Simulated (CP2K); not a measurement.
# CH5ClGeOS (SMILES [CH3][Ge]([OH])([SH])[Cl]): GFN2-xTB

What is the vertical electron affinity of CH5ClGeOS at GFN2-xTB? 

Program for the calculation: CP2K 2026.2.

1 further run of the same task is left out (it didn't finish).

### 1 The structure to begin with

The species is CH5ClGeOS (10 atoms), meant as a singlet with charge 0. SMILES: `[CH3][Ge]([OH])([SH])[Cl]`. Geometry: a rough force-field guess. This is one conformer, not always the lowest.

Bond lengths: C1–Ge2 1.887 Å, Ge2–O3 1.792 Å, Ge2–S4 2.235 Å, Ge2–Cl5 2.163 Å, C1–H6 1.170 Å, C1–H7 1.129 Å, C1–H8 1.061 Å, O3–H9 1.028 Å, S4–H10 1.451 Å. Some angles: C1–Ge2–O3 108.4°, C1–Ge2–S4 110.3°, C1–Ge2–Cl5 110.6°, O3–Ge2–S4 109.7°, O3–Ge2–Cl5 109.4°, S4–Ge2–Cl5 108.3°, Ge2–C1–H6 110.3°, Ge2–C1–H7 110.5°, Ge2–C1–H8 112.3°, Ge2–O3–H9 100.3°.

### 2 Energy and gradient at GFN2-xTB

The input, molecule.xyz:

```xyz
10

C     -1.326200     0.448700     0.075700
Ge     0.541000     0.205700    -0.054300
O      0.902400    -0.576800    -1.625600
S      1.272400    -1.084600     1.617400
Cl     1.566700     2.107000     0.054600
H     -1.703200     1.160600    -0.773300
H     -1.589900     0.983300     1.034500
H     -1.858600    -0.465700    -0.006100
H      1.920700    -0.689700    -1.544200
H      0.357800    -2.139600     1.224100
```

The input, qs.inp:

```
&global
  project qs
  run_type ENERGY_FORCE
  print_level MEDIUM
&end global
&force_eval
  method QS
  &dft
    charge 0
    multiplicity 1
    &qs
      method XTB
      eps_default 1.0E-10
      &xtb
        gfn_type TBLITE
        &tblite
          method GFN2
        &end tblite
        check_atomic_charges F
      &end xtb
    &end qs
    &poisson
      periodic NONE
      poisson_solver ANALYTIC
    &end poisson
    &scf
      scf_guess ATOMIC
      eps_scf 1.0E-07
      max_scf 150
      added_mos 2
      &diagonalization
        algorithm STANDARD
      &end diagonalization
      &mixing
        method DIRECT_P_MIXING
        alpha 0.4
      &end mixing
    &end scf
    &print
      &moments
        periodic F
        reference COM
        max_moment 1
      &end moments
      &mo ON
        energies T
        occupation_numbers T
        ndigits 6
        &each
          qs_scf 0
        &end each
        add_last NUMERIC
      &end mo
      &hirshfeld OFF
      &end hirshfeld
    &end print
  &end dft
  ! atoms, cell and kinds
  &subsys
    &cell
      abc [angstrom] 15.8 16.2 15.2
      periodic NONE
    &end cell
    &topology
      coord_file_name molecule.xyz
      coord_file_format XYZ
      &center_coordinates
      &end center_coordinates
    &end topology
  &end subsys
  &print
    &forces ON
    &end forces
  &end print
&end force_eval
```

Started as:

```sh
$ OMP_NUM_THREADS=1 cp2k.psmp qs.inp > qs.out
```

Standard output:

```text
CP2K| version string:                                       CP2K version 2026.2
[...]
 GLOBAL| Method name                                                        CP2K
[...]
 GLOBAL| Run type                                                   ENERGY_FORCE
[...]
                             - Atoms:                                         10
[...]
                             - Spherical basis functions:                     40
[...]
 Number of electrons:                                                         32
[...]
  *** SCF run converged in    21 steps ***
[...]
  Fermi energy:                                                -0.26537078117718
[...]
 TB_DIPOLE| Moment [Debye]         -1.83602521      -1.29131192      -0.07137912
 TB_DIPOLE| Derivative [a.u.]       0.00000000       0.00000000       0.00000000
[...]
 ENERGY| Total FORCE_EVAL ( QS ) energy [hartree]            -18.562955834802544
 FORCES| Atomic forces [hartree/bohr]
 FORCES|   Atom     x               y               z               |f|
 FORCES|      1 -4.16910615E-02  5.47027875E-02 -8.75911590E-03   6.93344192E-02
 FORCES|      2  2.48899254E-02  3.56265336E-03 -2.78006590E-03   2.52968308E-02
 FORCES|      3  5.22718741E-02  1.34308910E-03  1.87258365E-02   5.55410629E-02
 FORCES|      4 -1.92779987E-02 -2.72003132E-02 -8.65239553E-03   3.44436093E-02
 FORCES|      5 -1.87372739E-03 -7.56217788E-03 -2.10518022E-03   8.07026471E-03
 FORCES|      6  1.23835487E-02 -2.44623511E-02  2.61155860E-02   3.78653236E-02
 FORCES|      7  3.90314689E-03 -1.32656176E-02 -1.73589506E-02   2.21933398E-02
 FORCES|      8 -8.89740149E-03 -1.18190884E-02  2.97202717E-04   1.47967204E-02
 FORCES|      9 -4.41653038E-02  1.87983864E-04 -1.52699890E-02   4.67309529E-02
 FORCES|     10  2.24569976E-02  2.45130343E-02  9.78707203E-03   3.46553369E-02
 FORCES| Sum    -4.85722573E-17 -9.71445147E-17  3.98986399E-17
 FORCES| Total atomic force                                       1.15707486E-16
[...]
```

It took 0.24 s on 1 thread of Arm Neoverse V2, shared host.

### 3 The doublet anion at the same level

molecule.xyz is that of step 2.

The input, run.inp:

```
&global
  project run
  run_type ENERGY_FORCE
  print_level MEDIUM
&end global

&force_eval
  method QUICKSTEP
  &dft
    charge -1
    multiplicity 2
    uks T
    &qs
      method XTB
      eps_default 1.0E-10
      &xtb
        gfn_type TBLITE
        &tblite
          method GFN2
        &end tblite
        check_atomic_charges F
      &end xtb
    &end qs
    &poisson
      periodic NONE
      poisson_solver ANALYTIC
    &end poisson
    &scf
      scf_guess ATOMIC
      eps_scf 1.0E-07
      max_scf 150
      added_mos 4
      &diagonalization
        algorithm STANDARD
      &end diagonalization
      &mixing
        method DIRECT_P_MIXING
        alpha 0.4
      &end mixing
      &smear ON
        method FERMI_DIRAC
        electronic_temperature [K] 300
      &end smear
    &end scf
    &print
      &moments
        periodic F
        reference COM
        max_moment 1
      &end moments
      &mo ON
        energies T
        occupation_numbers T
        ndigits 6
        &each
          qs_scf 0
        &end each
        add_last NUMERIC
      &end mo
      &hirshfeld OFF
      &end hirshfeld
    &end print
  &end dft
  &subsys
    &cell
      abc 15.8 16.2 15.2
      periodic NONE
    &end cell
    &topology
      coord_file_name molecule.xyz
      coord_file_format XYZ
      &center_coordinates
      &end center_coordinates
    &end topology
  &end subsys
  &print
    &forces ON
    &end forces
  &end print
&end force_eval
```

Started as:

```sh
$ OMP_NUM_THREADS=1 cp2k.psmp run.inp > run.out
```

Standard output:

```text
CP2K| version string:                                       CP2K version 2026.2
[...]
 GLOBAL| Method name                                                        CP2K
[...]
 GLOBAL| Run type                                                   ENERGY_FORCE
[...]
                             - Atoms:                                         10
[...]
                             - Spherical basis functions:                     40
[...]
 Number of electrons:                                                         17
[...]
  *** SCF run converged in    21 steps ***
[...]
  Fermi energy:                                                -0.05091109686505
[...]
 TB_DIPOLE| Moment [Debye]         -0.88412243       0.57854597      -1.61962514
 TB_DIPOLE| Derivative [a.u.]       0.00000000       0.00000000       0.00000000
[...]
 ENERGY| Total FORCE_EVAL ( QS ) energy [hartree]            -18.706933047953182
 FORCES| Atomic forces [hartree/bohr]
 FORCES|   Atom     x               y               z               |f|
 FORCES|      1 -7.30858125E-02  5.81344028E-02 -1.40737517E-02   9.44415972E-02
 FORCES|      2  2.67474129E-02 -7.31802565E-03  2.08840056E-03   2.78089736E-02
 FORCES|      3  5.12161664E-02 -1.82358151E-02 -3.22638935E-02   6.32186640E-02
 FORCES|      4  1.17687948E-02 -5.59612295E-02  5.37648417E-02   7.84909035E-02
 FORCES|      5  1.85040691E-02  4.69320104E-02 -2.27542733E-03   5.04994232E-02
 FORCES|      6  8.42894622E-03 -2.32025066E-02  2.51939472E-02   3.52723464E-02
 FORCES|      7  3.07069226E-03 -1.34184954E-02 -1.70859131E-02   2.19411394E-02
 FORCES|      8 -1.02482262E-02 -1.11563521E-02  8.27172121E-04   1.51715045E-02
 FORCES|      9 -4.72377188E-02  8.28413063E-04 -1.26188062E-02   4.89011515E-02
 FORCES|     10  1.08356759E-02  2.33975981E-02 -3.55656956E-03   2.60289964E-02
 FORCES| Sum     6.93889390E-18  3.12250226E-17 -3.07913417E-17
 FORCES| Total atomic force                                       4.43988401E-17
[...]
```

Run time: 0.28 s. Hardware: 1 thread of Arm Neoverse V2, shared host.

### 4 Outcome

Level: GFN2-xTB.

| quantity | value |
| --- | --- |
| singlet CH5ClGeOS: total energy | -18.56296 Eh |
| singlet CH5ClGeOS: dipole moment (from atomic charges alone) | 2.25 D |
| singlet CH5ClGeOS: HOMO energy | -10.75 eV |
| singlet CH5ClGeOS: LUMO energy | -6.34 eV |
| singlet CH5ClGeOS: HOMO–LUMO gap | 4.41 eV |
| singlet CH5ClGeOS: largest force on an atom | 3.565 eV/Å |
| doublet anion: total energy | -18.70693 Eh |
| doublet anion: HOMO energy (highest over α and β) | -1.50 eV |
| doublet anion: LUMO energy (lowest over α and β) | -1.27 eV |
| doublet anion: largest force on an atom | 4.856 eV/Å |
| vertical electron affinity (to the doublet anion) | 3.918 eV |

In words: At fixed nuclei the extra electron is bound by 3.92 eV (378 kJ/mol). The largest force (singlet CH5ClGeOS) is 3.57 eV/Å: the shape isn't a stationary point for this species at this level. A minimal valence basis can't be trusted even for the sign of an electron affinity. xTB total energies overstate such differences by several eV unless an empirical shift is taken off; none is applied here. The dipole (singlet CH5ClGeOS) comes from point charges on the atoms alone, without atomic dipoles, so it is partial.
